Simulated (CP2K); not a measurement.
**C2H6Cu (SMILES [CH3][Cu][CH3]): PM6**

What is the vertical doublet–quartet gap of C2H6Cu at PM6? 

The calculation is run with CP2K 2026.2.

2 further runs of the same task are left out: 2 set aside as unsound or not needed.

### 1 Starting point

C2H6Cu has 9 atoms, charge 0, and is taken as a doublet. SMILES: `[CH3][Cu][CH3]`. The shape comes from GFN2-xTB, which is rough for such elements, and wasn't checked as a minimum.

Bond lengths: Cu1–C2 2.046 Å, Cu1–C6 2.046 Å, C2–H3 1.097 Å, C2–H4 1.097 Å, C2–H5 1.097 Å, C6–H7 1.097 Å, C6–H8 1.097 Å, C6–H9 1.097 Å. Some angles: C2–Cu1–C6 180.0°, Cu1–C2–H3 112.2°, Cu1–C2–H4 112.2°, Cu1–C2–H5 112.1°, Cu1–C6–H7 112.2°, Cu1–C6–H8 112.2°, Cu1–C6–H9 112.2°, H3–C2–H4 106.7°, H3–C2–H5 106.7°, H4–C2–H5 106.6°.

### 2 Energy and gradient at PM6

molecule.xyz

```xyz
9

Cu    -0.000380    -0.000180     0.000110
C     -0.003480    -0.014270     2.046010
H     -0.437410     0.901540     2.465530
H      1.007770    -0.102610     2.461190
H     -0.583110    -0.852130     2.451970
C      0.003420     0.014320    -2.045940
H     -1.011570     0.019380    -2.461450
H      0.511810    -0.862460    -2.465150
H      0.512940     0.896430    -2.452260
```

mol.inp

```
&GLOBAL
    PROJECT_NAME mol
    RUN_TYPE ENERGY_FORCE
    PRINT_LEVEL MEDIUM
&END GLOBAL

&FORCE_EVAL
    METHOD QS
    &DFT
        MULTIPLICITY 2
        LSD T
        &QS
            METHOD PM6
            EPS_DEFAULT 1.0E-10
            &SE
                &COULOMB
                    CUTOFF [angstrom] 50
                    RC_RANGE [angstrom] 0
                &END COULOMB
                &EXCHANGE
                    CUTOFF [angstrom] 50
                    RC_RANGE [angstrom] 0
                &END EXCHANGE
            &END SE
        &END QS
        &POISSON
            PERIODIC NONE
            POISSON_SOLVER ANALYTIC
        &END POISSON
        &SCF
            SCF_GUESS ATOMIC
            EPS_SCF 1.0E-07
            MAX_SCF 40
            &OT
                MINIMIZER DIIS
                PRECONDITIONER FULL_ALL
            &END OT
            &OUTER_SCF
                EPS_SCF 1.0E-07
                MAX_SCF 5
            &END OUTER_SCF
        &END SCF
        &PRINT
            &MOMENTS
                PERIODIC F
                REFERENCE COM
                MAX_MOMENT 1
            &END MOMENTS
            &MO_CUBES
                NLUMO 1
                NHOMO -1
                WRITE_CUBE F
            &END MO_CUBES
            &HIRSHFELD OFF
            &END HIRSHFELD
        &END PRINT
    &END DFT
    &SUBSYS
        &CELL
            ABC 14 13.8 16.9
            PERIODIC NONE
        &END CELL
        &TOPOLOGY
            COORD_FILE_NAME molecule.xyz
            COORD_FILE_FORMAT XYZ
            &CENTER_COORDINATES
            &END CENTER_COORDINATES
        &END TOPOLOGY
    &END SUBSYS
    &PRINT
        &FORCES ON
        &END FORCES
    &END PRINT
&END FORCE_EVAL
```

The run is started by

```sh
OMP_NUM_THREADS=1 cp2k.psmp -i mol.inp > mol.out 2>&1
```

Output:

```text
CP2K| version string:                                       CP2K version 2026.2
[...]
 GLOBAL| Method name                                                        CP2K
[...]
 GLOBAL| Run type                                                   ENERGY_FORCE
[...]
                             - Atoms:                                          9
[...]
                             - Spherical basis functions:                     23
[...]
 Number of electrons:                                                         13
[...]
     1 OT DIIS     0.15E+00    0.0     0.14239150       -32.4549477461 -3.25E+01
[...]
    13 OT DIIS     0.15E+00    0.0     0.00000005       -36.0814125074 -5.08E-12
  *** SCF run converged in    13 steps ***
  Core-core repulsion energy [eV]:                           1312.44434663176025
  Core Hamiltonian energy [eV]:                             -1699.33883179081295
  Two-electron integral energy [eV]:                        -1189.86136133375112
  Electronic energy [eV]:                                   -2294.26951245768851
  Total energy [eV]:                                         -981.82516582592837
  Atomic reference energy [eV]:                               986.35678650498289
  Heat of formation [kcal/mol]:                               104.50166370500581
[...]
 SE_DIPOLE| Moment [Debye]         -0.00004618       0.00026558       0.00026038
 SE_DIPOLE| Derivative [a.u.]       0.00000000       0.00000000       0.00000000
 *** WARNING in qs_scf_post_se.F:140 :: Printing of MO cube files not ***
 *** implemented for Semi-Empirical method.                           ***
 ENERGY| Total FORCE_EVAL ( QS ) energy [hartree]            -36.081412507411926
 FORCES| Atomic forces [hartree/bohr]
 FORCES|   Atom     x               y               z               |f|
 FORCES|      1 -1.58083303E-05 -7.29400879E-06 -2.68488231E-05   3.19994558E-05
 FORCES|      2 -7.64979425E-05 -3.57868601E-04  4.11565808E-02   4.11582078E-02
 FORCES|      3  7.50345490E-04 -1.40988545E-03 -1.33427370E-02   1.34379845E-02
 FORCES|      4 -1.54574859E-03  3.12574082E-04 -1.33379096E-02   1.34308181E-02
 FORCES|      5  8.69035160E-04  1.43535822E-03 -1.32767114E-02   1.33823219E-02
 FORCES|      6  1.33380270E-04  3.86373507E-04 -4.11796653E-02   4.11816939E-02
 FORCES|      7  1.60104059E-03 -1.93159753E-04  1.33375060E-02   1.34346458E-02
 FORCES|      8 -9.18507802E-04  1.28398525E-03  1.33527137E-02   1.34457144E-02
 FORCES|      9 -7.97238844E-04 -1.45008325E-03  1.33170717E-02   1.34194906E-02
 FORCES| Sum    -4.17200996E-16 -3.46944695E-17 -6.10622664E-16
 FORCES| Total atomic force                                       7.40351548E-16
[...]
```

It took 1.6 s on 1 thread of Arm Neoverse N1, shared host; peak memory 0.14 GiB.

### 3 The quartet at the same level

molecule.xyz is that of step 2.

run.inp

```
&GLOBAL
    PROJECT run
    RUN_TYPE ENERGY_FORCE
    PRINT_LEVEL MEDIUM
&END GLOBAL
&FORCE_EVAL
    METHOD QS
    &DFT
        CHARGE 0
        MULTIPLICITY 4
        UNRESTRICTED_KOHN_SHAM T
        ! Quickstep
        &QS
            METHOD PM6
            EPS_DEFAULT 1.0E-10
            &SE
                &COULOMB
                    CUTOFF [angstrom] 50
                    RC_RANGE [angstrom] 0
                &END COULOMB
                &EXCHANGE
                    CUTOFF [angstrom] 50
                    RC_RANGE [angstrom] 0
                &END EXCHANGE
            &END SE
        &END QS
        ! cluster boundary conditions
        &POISSON
            PERIODIC NONE
            POISSON_SOLVER ANALYTIC
        &END POISSON
        &SCF
            SCF_GUESS ATOMIC
            EPS_SCF 1.0E-07
            MAX_SCF 40
            &OT ON
                MINIMIZER DIIS
                PRECONDITIONER FULL_ALL
            &END OT
            &OUTER_SCF
                EPS_SCF 1.0E-07
                MAX_SCF 8
            &END OUTER_SCF
        &END SCF
        ! extra output
        &PRINT
            &MOMENTS
                PERIODIC F
                REFERENCE COM
                MAX_MOMENT 1
            &END MOMENTS
            &MO_CUBES
                NLUMO 1
                NHOMO -1
                WRITE_CUBE F
            &END MO_CUBES
            &HIRSHFELD OFF
            &END HIRSHFELD
        &END PRINT
    &END DFT
    ! structure
    &SUBSYS
        ! box in angstrom
        &CELL
            ABC [angstrom] 14 13.8 16.9
            PERIODIC NONE
        &END CELL
        &TOPOLOGY
            COORD_FILE_NAME molecule.xyz
            COORD_FILE_FORMAT XYZ
            &CENTER_COORDINATES
            &END CENTER_COORDINATES
        &END TOPOLOGY
    &END SUBSYS
    ! extra output
    &PRINT
        &FORCES ON
        &END FORCES
    &END PRINT
&END FORCE_EVAL
```

The run is started by

```sh
OMP_NUM_THREADS=1 cp2k.psmp -i run.inp -o run.out
```

Output:

```text
CP2K| version string:                                       CP2K version 2026.2
[...]
 GLOBAL| Method name                                                        CP2K
[...]
 GLOBAL| Run type                                                   ENERGY_FORCE
[...]
                             - Atoms:                                          9
[...]
                             - Spherical basis functions:                     23
[...]
 Number of electrons:                                                         14
[...]
     1 OT DIIS     0.15E+00    0.0     0.15613285       -32.4037849835 -3.24E+01
[...]
    21 OT DIIS     0.15E+00    0.0     0.00000010       -35.9432611063 -1.89E-12
  *** SCF run converged in    21 steps ***
  Core-core repulsion energy [eV]:                           1312.44434663176025
  Core Hamiltonian energy [eV]:                             -1678.10807290797698
  Two-electron integral energy [eV]:                        -1224.80429748558731
  Electronic energy [eV]:                                   -2290.51022165077075
  Total energy [eV]:                                         -978.06587501901026
  Atomic reference energy [eV]:                               986.35678650498289
  Heat of formation [kcal/mol]:                               191.19297604049666
[...]
 SE_DIPOLE| Moment [Debye]          0.00030922       0.00044281       0.00073693
 SE_DIPOLE| Derivative [a.u.]       0.00000000       0.00000000       0.00000000
 *** WARNING in qs_scf_post_se.F:140 :: Printing of MO cube files not ***
 *** implemented for Semi-Empirical method.                           ***
 ENERGY| Total FORCE_EVAL ( QS ) energy [hartree]            -35.943261106267229
 FORCES| Atomic forces [hartree/bohr]
 FORCES|   Atom     x               y               z               |f|
 FORCES|      1 -1.49477359E-05 -7.10996735E-06 -3.79508673E-05   4.14035599E-05
 FORCES|      2 -1.48385137E-04 -6.49965618E-04  8.26523387E-02   8.26550274E-02
 FORCES|      3  7.03101465E-04 -1.28417786E-03 -1.54137664E-02   1.54831411E-02
 FORCES|      4 -1.41933474E-03  3.18605379E-04 -1.54057968E-02   1.54743205E-02
 FORCES|      5  8.04356363E-04  1.35227752E-03 -1.53564100E-02   1.54368058E-02
 FORCES|      6  2.00986676E-04  6.76051309E-04 -8.26639876E-02   8.26669963E-02
 FORCES|      7  1.47523951E-03 -2.09132849E-04  1.54086532E-02   1.54805253E-02
 FORCES|      8 -8.61781125E-04  1.16181931E-03  1.54236099E-02   1.54912954E-02
 FORCES|      9 -7.39235271E-04 -1.35836723E-03  1.53933098E-02   1.54707988E-02
 FORCES| Sum    -3.31332184E-16 -3.33066907E-16 -5.55111512E-16
 FORCES| Total atomic force                                       7.27229931E-16
[...]
```

Wall time 1.7 s (1 thread of Arm Neoverse N1, shared host); peak memory 0.14 GiB.

### 4 Outcome

At PM6:

| quantity | value |
| --- | --- |
| doublet: total energy | -36.08141 Eh |
| doublet: dipole moment | 0.00 D |
| doublet: heat of formation at this unrelaxed shape | 104.5 kcal/mol |
| doublet: largest force on an atom | 2.118 eV/Å |
| quartet: total energy | -35.94326 Eh |
| quartet: dipole moment | 0.00 D |
| quartet: heat of formation at this unrelaxed shape | 191.2 kcal/mol |
| quartet: largest force on an atom | 4.251 eV/Å |
| vertical energy of the quartet above the doublet | 3.759 eV |

What this shows: At this shape the quartet lies 3.76 eV (87 kcal/mol) above the doublet. The largest force (doublet) is 2.12 eV/Å: the shape isn't a stationary point for this species at this level.
